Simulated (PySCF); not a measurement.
# SVWN5/STO-6G run of GeHF (SMILES [F][GeH])

What is the vertical singlet–triplet gap of GeHF at SVWN5/STO-6G? Input form: a Python script.

Program for the calculation: PySCF 2.14.0.

4 further runs of the same task are left out: 4 set aside as unsound or not needed.

## (1) The molecule

GeHF has 3 atoms, charge 0, and is taken as a singlet. SMILES: `[F][GeH]`. Geometry: relaxed at PBE0-D4/def2-TZVP.

Bond lengths: F1–Ge2 1.757 Å, Ge2–H3 1.609 Å. Angles: F1–Ge2–H3 94.2°.

## (2) A single-point energy at SVWN5/STO-6G

The input, calc.py:

```python
from pyscf import gto, dft

molecule = gto.M(
    atom='''
F      0.672100     1.012600     0.469700
Ge    -0.657900     0.195200    -0.335600
H     -0.025200    -1.272700    -0.147400
''',
    basis='sto-6g',
    max_memory=1860,
    verbose=3,
    charge=0,
)

calc0 = dft.RKS(molecule)
calc0.xc = 'svwn'
calc0.grids.level = 5
calc0.conv_tol = 1e-10
calc0.kernel()
if not calc0.converged:
    calc0 = calc0.newton().run(calc0.mo_coeff, calc0.mo_occ)

energy = calc0.e_tot
print(f'total energy: {energy:.8f} hartree')
```

On the command line:

```sh
$ OMP_NUM_THREADS=1 python calc.py
```

The program printed:

```text
converged SCF energy = -2161.38742408593
total energy: -2161.38742409 hartree
```

Wall time 4.5 s (1 thread of Arm Neoverse N1, shared host); peak memory 0.14 GiB.

## (3) The triplet at the same level

The input, job.py:

```python
from pyscf import gto, dft

mol = gto.M(
    atom='F 0.672100 1.012600 0.469700; Ge -0.657900 0.195200 -0.335600; H -0.025200 -1.272700 -0.147400',
    max_memory=1860,
    basis='sto-6g',
    verbose=4,
    spin=2,
)

ks = dft.UKS(mol)
ks.xc = 'svwn'
ks.conv_tol = 1e-10
ks.grids.level = 5
ks.kernel()
if not ks.converged:
    ks = ks.newton().run(ks.mo_coeff, ks.mo_occ)

e_final = ks.e_tot
print('E(%s) = %.9f' % ('SVWN5', e_final))
```

On the command line:

```sh
$ OMP_NUM_THREADS=1 python job.py
```

The program printed:

```text
PySCF version 2.14.0

[INPUT] num. atoms = 3
[INPUT] num. electrons = 42
[INPUT] charge = 0
[INPUT] spin (= nelec alpha-beta = 2S) = 2
[INPUT] symmetry False subgroup None
[INPUT] Mole.unit = angstrom
[INPUT] Symbol           X                Y                Z      unit          X                Y                Z       unit  Magmom
[INPUT]  1 F      0.672100000000   1.012600000000   0.469700000000 AA    1.270084928320   1.913536673735   0.887604360708 Bohr   0.0
[INPUT]  2 Ge    -0.657900000000   0.195200000000  -0.335600000000 AA   -1.243250817351   0.368874539515  -0.634192087404 Bohr   0.0
[INPUT]  3 H     -0.025200000000  -1.272700000000  -0.147400000000 AA   -0.047621098339  -2.405054438734  -0.278545630761 Bohr   0.0

nuclear repulsion = 99.212640404302
number of shells = 12
number of NR pGTOs = 144
number of NR cGTOs = 24
basis = sto-6g
ecp = {}

[... 36 lines left out ...]
[... the frontier-level lines of each cycle are left out ...]
[... 15 lines left out ...]
[... 11 lines left out ...]
[... 11 lines left out ...]
[... 11 lines left out ...]
[... 11 lines left out ...]
[... 5 lines left out ...]

cycle= 13 E= -2161.33766561467  delta_E= -4.95e-08  |g|= 1.53e-05  |ddm|= 0.000573


cycle= 14 E= -2161.3376656149  delta_E= -2.27e-10  |g|= 4.82e-06  |ddm|= 6.57e-05


cycle= 15 E= -2161.33766561493  delta_E= -3.05e-11  |g|= 4.52e-07  |ddm|= 2.03e-05


Extra cycle  E= -2161.33766561492  delta_E= 7.28e-12  |g|= 3.2e-06  |ddm|= 7.58e-06
converged SCF energy = -2161.33766561492  <S^2> = 2.0003671  2S+1 = 3.0002448
E(SVWN5) = -2161.337665615
```

It took 6 s on 1 thread of Arm Neoverse N1, shared host; peak memory 0.14 GiB.

## (4) Outcome

At SVWN5/STO-6G:

```
                                        quantity           value
                           singlet: total energy  -2161.38742 Eh
                          singlet: dipole moment          0.57 D
                            singlet: HOMO energy        -0.42 eV
                            singlet: LUMO energy        -0.30 eV
                          singlet: HOMO–LUMO gap         0.12 eV
                           triplet: total energy  -2161.33767 Eh
                          triplet: dipole moment          0.30 D
     triplet: HOMO energy (highest over α and β)        -0.75 eV
                                   triplet: ⟨S²⟩           2.000
vertical energy of the triplet above the singlet        1.354 eV
```

In words: At this shape the triplet lies 1.35 eV (31 kcal/mol) above the singlet. In a minimal basis such a difference can be off by several eV, whatever the method. Mulliken charges (singlet) run from -0.12 on F1 to +0.24 on Ge2; they depend strongly on the basis. Mulliken charges (triplet) run from -0.09 on F1 to +0.13 on Ge2.
